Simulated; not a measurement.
# ScHOF2 (SMILES [OH][Sc]([F])[F]) at CCSD(T)/def2-SVP

What is the energy change on altering one bond length of ScHOF2 at CCSD(T)/def2-SVP? 

The calculation is run with an electronic-structure code.

**1. The molecule**

ScHOF2 has 5 atoms, charge 0, and is taken as a singlet. As SMILES, `[OH][Sc]([F])[F]`. Geometry: relaxed at PBE0-D4/def2-TZVP. This is one conformer, not always the lowest.

Bond lengths: O1–Sc2 1.852 Å, Sc2–F3 1.847 Å, Sc2–F4 1.847 Å, O1–H5 0.952 Å. Angles: O1–Sc2–F3 120.7°, O1–Sc2–F4 120.7°, F3–Sc2–F4 118.6°, Sc2–O1–H5 179.9°.

**2. A single-point energy at CCSD(T)/def2-SVP**

Input file input.yaml:

```yaml
crystal:
  periodic: [false, false, false]
  atoms:
    - {symbol: O, position_ang: [-0.378000, 1.190600, -0.292600]}
    - {symbol: Sc, position_ang: [0.175400, -0.529500, 0.112900]}
    - {symbol: F, position_ang: [1.563500, -0.818700, 1.296800]}
    - {symbol: F, position_ang: [-0.649300, -1.991500, -0.658200]}
    - {symbol: H, position_ang: [-0.661800, 2.075600, -0.500500]}
basis:
  gaussian:
    orbitals: def2-SVP
correlation:
  method: ccsd_t
  frozen_orbitals: {F: 1, H: 0, O: 1, Sc: 5}
accuracy: high
scf:
  omitted_lower_state_checks: [cluster_reference, increment]
```

Started as:

```sh
$ dft run input.yaml --threads 1 --pin off --max-ram 2610MiB --events-out events.jsonl --progress --plain --runs-dir runs
```

Output:

```text
Warning: RAYON_NUM_THREADS=1 ignored (pool sized by the plan → 1); use --threads N
Functional definition: HF
  name "HF"
  exchange = exact_x
  correlation = 0
these checks for a lower state are left out or cut short: cluster_reference, increment
1628 factors; integrals over basis functions are off by at most 9.3e-9 eV
mean field evaluation 1: about -28130.3429 eV, gradient 6.0e1 eV
mean field evaluation 2: about -28130.4010 eV, gradient 6.0e1 eV
mean field evaluation 4: about -28136.8147 eV, gradient 1.6e0 eV
mean field evaluation 8: about -28136.8587 eV, gradient 1.8e-1 eV
mean field evaluation 16: about -28136.8588 eV, gradient 2.2e-8 eV
mean field -28136.85882890 eV, -1034.0104901143 hartree, gradient 2.2e-8 eV, S^2 0.000000; 0 other end points of the search recorded, 0 dependent functions left out
8 core orbitals not correlated: weight in the atoms' cores, before any rotation towards them, 1.000 or more for the frozen orbitals, at most 0.000 for the correlated occupied ones
reference -28136.85882890 eV, -1034.0104901143 hartree; 16, 16 occupied and 54, 54 virtual orbitals, 1628 factors
second order -21.28679298 eV of doubles, -0.00000000 eV of singles
cycle   1  -21.06296015 eV  change    2.2e-1 eV  update   1.4e-1
cycle   2  -21.54161027 eV  change   -4.8e-1 eV  update   5.4e-2
cycle   3  -21.68602043 eV  change   -1.4e-1 eV  update   2.4e-2
cycle   4  -21.68867523 eV  change   -2.7e-3 eV  update   6.2e-3
cycle   5  -21.67752913 eV  change    1.1e-2 eV  update   2.0e-3
cycle   6  -21.67676405 eV  change    7.7e-4 eV  update   7.5e-4
cycle   7  -21.67707636 eV  change   -3.1e-4 eV  update   2.6e-4
cycle   8  -21.67702354 eV  change    5.3e-5 eV  update   9.6e-5
cycle   9  -21.67703275 eV  change   -9.2e-6 eV  update   3.0e-5
cycle  10  -21.67706753 eV  change   -3.5e-5 eV  update   1.2e-5
cycle  11  -21.67705461 eV  change    1.3e-5 eV  update   3.9e-6
cycle  12  -21.67705413 eV  change    4.9e-7 eV  update   1.6e-6
cycle  13  -21.67705525 eV  change   -1.1e-6 eV  update   5.7e-7
cycle  14  -21.67705537 eV  change   -1.2e-7 eV  update   2.1e-7
cycle  15  -21.67705562 eV  change   -2.5e-7 eV  update   9.7e-8
cycle  16  -21.67705560 eV  change    2.7e-8 eV  update   3.4e-8
cycle  17  -21.67705611 eV  change   -5.1e-7 eV  update   1.1e-7
cycle  18  -21.67705611 eV  change   -5.3e-9 eV  update   3.3e-8
cycle  19  -21.67705613 eV  change   -1.5e-8 eV  update   1.2e-8
cycle  20  -21.67705613 eV  change   -2.9e-9 eV  update   5.7e-9
cycle  21  -21.67705613 eV  change    3.2e-9 eV  update   2.0e-9
cycle  22  -21.67705613 eV  change    1.1e-9 eV  update  7.0e-10
perturbative correction -0.44644088 eV, -0.0164063996 hartree
Total energy: -28158.98232591 eV, -1034.8235136333 hartree
Checks for a lower state left out: cluster_reference, increment
```

Run time: 20 s. Hardware: 1 thread of Arm Neoverse V1, shared host; peak memory 0.4 GiB.

**3. The distorted shape**

Input file in.yaml:

```yaml
crystal:
  periodic: [false, false, false]
  atoms:
    - {symbol: O, position_ang: [-0.654698, 2.050644, -0.495349]}
    - {symbol: Sc, position_ang: [0.175400, -0.529500, 0.112900]}
    - {symbol: F, position_ang: [1.563500, -0.818700, 1.296800]}
    - {symbol: F, position_ang: [-0.649300, -1.991500, -0.658200]}
    - {symbol: H, position_ang: [-0.938498, 2.935644, -0.703249]}
basis:
  gaussian: {orbitals: def2-SVP}
correlation: {method: ccsd_t, frozen_orbitals: {F: 1, H: 0, O: 1, Sc: 5}}
accuracy: high
scf: {omitted_lower_state_checks: [cluster_reference, increment]}
```

Started as:

```sh
$ dft run in.yaml --threads 1 --pin off --max-ram 2610MiB --events-out events.jsonl --progress --plain --runs-dir runs
```

Output:

```text
Warning: RAYON_NUM_THREADS=1 ignored (pool sized by the plan → 1); use --threads N
Functional definition: HF
  name "HF"
  exchange = exact_x
  correlation = 0
these checks for a lower state are left out or cut short: cluster_reference, increment
1591 factors; integrals over basis functions are off by at most 8.0e-9 eV
mean field evaluation 1: about -28125.1534 eV, gradient 6.3e1 eV
mean field evaluation 2: about -28125.1981 eV, gradient 6.3e1 eV
mean field evaluation 4: about -28132.9681 eV, gradient 3.2e0 eV
mean field evaluation 8: about -28133.0395 eV, gradient 4.4e-1 eV
mean field evaluation 16: about -28133.0408 eV, gradient 1.9e-8 eV
mean field -28133.04081888 eV, -1033.8701808340 hartree, gradient 5.6e-8 eV, S^2 0.000000; 0 other end points of the search recorded, 0 dependent functions left out
8 core orbitals not correlated: weight in the atoms' cores, before any rotation towards them, 1.000 or more for the frozen orbitals, at most 0.000 for the correlated occupied ones
reference -28133.04081888 eV, -1033.8701808340 hartree; 16, 16 occupied and 54, 54 virtual orbitals, 1591 factors
second order -21.27414307 eV of doubles, -0.00000000 eV of singles
cycle   1  -20.93086203 eV  change    3.4e-1 eV  update   1.7e-1
cycle   2  -21.48577984 eV  change   -5.5e-1 eV  update   9.1e-2
cycle   3  -21.63132023 eV  change   -1.5e-1 eV  update   4.7e-2
cycle   4  -21.68857804 eV  change   -5.7e-2 eV  update   2.3e-2
cycle   5  -21.67057419 eV  change    1.8e-2 eV  update   1.3e-2
cycle   6  -21.65630608 eV  change    1.4e-2 eV  update   7.1e-3
cycle   7  -21.65836566 eV  change   -2.1e-3 eV  update   3.7e-3
cycle   8  -21.66269208 eV  change   -4.3e-3 eV  update   2.2e-3
cycle   9  -21.66336098 eV  change   -6.7e-4 eV  update   9.9e-4
cycle  10  -21.66372109 eV  change   -3.6e-4 eV  update   5.5e-4
cycle  11  -21.66373381 eV  change   -1.3e-5 eV  update   3.1e-4
cycle  12  -21.66342655 eV  change    3.1e-4 eV  update   1.9e-4
cycle  13  -21.66327997 eV  change    1.5e-4 eV  update   7.6e-5
cycle  14  -21.66322211 eV  change    5.8e-5 eV  update   4.9e-5
cycle  15  -21.66322265 eV  change   -5.4e-7 eV  update   2.3e-5
cycle  16  -21.66322584 eV  change   -3.2e-6 eV  update   1.0e-5
cycle  17  -21.66322932 eV  change   -3.5e-6 eV  update   5.0e-6
cycle  18  -21.66323515 eV  change   -5.8e-6 eV  update   3.1e-6
cycle  19  -21.66323619 eV  change   -1.0e-6 eV  update   1.6e-6
cycle  20  -21.66323542 eV  change    7.6e-7 eV  update   7.5e-7
cycle  21  -21.66323536 eV  change    6.2e-8 eV  update   5.1e-7
cycle  22  -21.66323531 eV  change    5.2e-8 eV  update   2.7e-7
cycle  23  -21.66323504 eV  change    2.6e-7 eV  update   1.6e-7
cycle  24  -21.66323496 eV  change    8.5e-8 eV  update   1.0e-7
cycle  25  -21.66323491 eV  change    5.2e-8 eV  update   6.9e-8
cycle  26  -21.66323488 eV  change    2.8e-8 eV  update   1.2e-7
cycle  27  -21.66323490 eV  change   -2.0e-8 eV  update   6.5e-8
cycle  28  -21.66323493 eV  change   -2.7e-8 eV  update   3.5e-8
cycle  29  -21.66323493 eV  change  -4.0e-10 eV  update   2.2e-8
cycle  30  -21.66323492 eV  change    5.5e-9 eV  update   1.4e-8
cycle  31  -21.66323492 eV  change    1.3e-9 eV  update   9.0e-9
cycle  32  -21.66323492 eV  change    3.9e-9 eV  update   5.5e-9
cycle  33  -21.66323492 eV  change   -1.8e-9 eV  update   3.7e-9
cycle  34  -21.66323492 eV  change  -5.0e-10 eV  update   2.5e-9
perturbative correction -0.50243486 eV, -0.0184641406 hartree
Total energy: -28155.20648866 eV, -1034.6847541740 hartree
Checks for a lower state left out: cluster_reference, increment
```

Run time: 25 s. Hardware: 1 thread of Arm Neoverse V1, shared host; peak memory 0.39 GiB.

**4. Results**

Level: CCSD(T)/def2-SVP, 8 core orbitals frozen.

```
                                                          quantity           value
                                         first shape: total energy  -1034.82351 Eh
          first shape: correlation energy (8 core orbitals frozen)      -813.0 mEh
                                       first shape: (T) correction      -16.41 mEh
                                        first shape: T1 diagnostic           0.016
                                     distorted shape: total energy  -1034.68475 Eh
      distorted shape: correlation energy (8 core orbitals frozen)      -814.6 mEh
                                   distorted shape: (T) correction      -18.46 mEh
                                    distorted shape: T1 diagnostic           0.025
energy change with the O1–Sc2 bond stretched from 1.852 to 2.778 Å        3.776 eV
```

What this shows: With the O1–Sc2 bond stretched from 1.852 to 2.778 Å the energy rises by 3.78 eV (364 kJ/mol). The first shape isn't relaxed at this level, so the change isn't measured from a minimum. The triples (first shape) make up 2.0 % of the correlation energy. The triples (distorted shape) make up 2.3 % of the correlation energy.
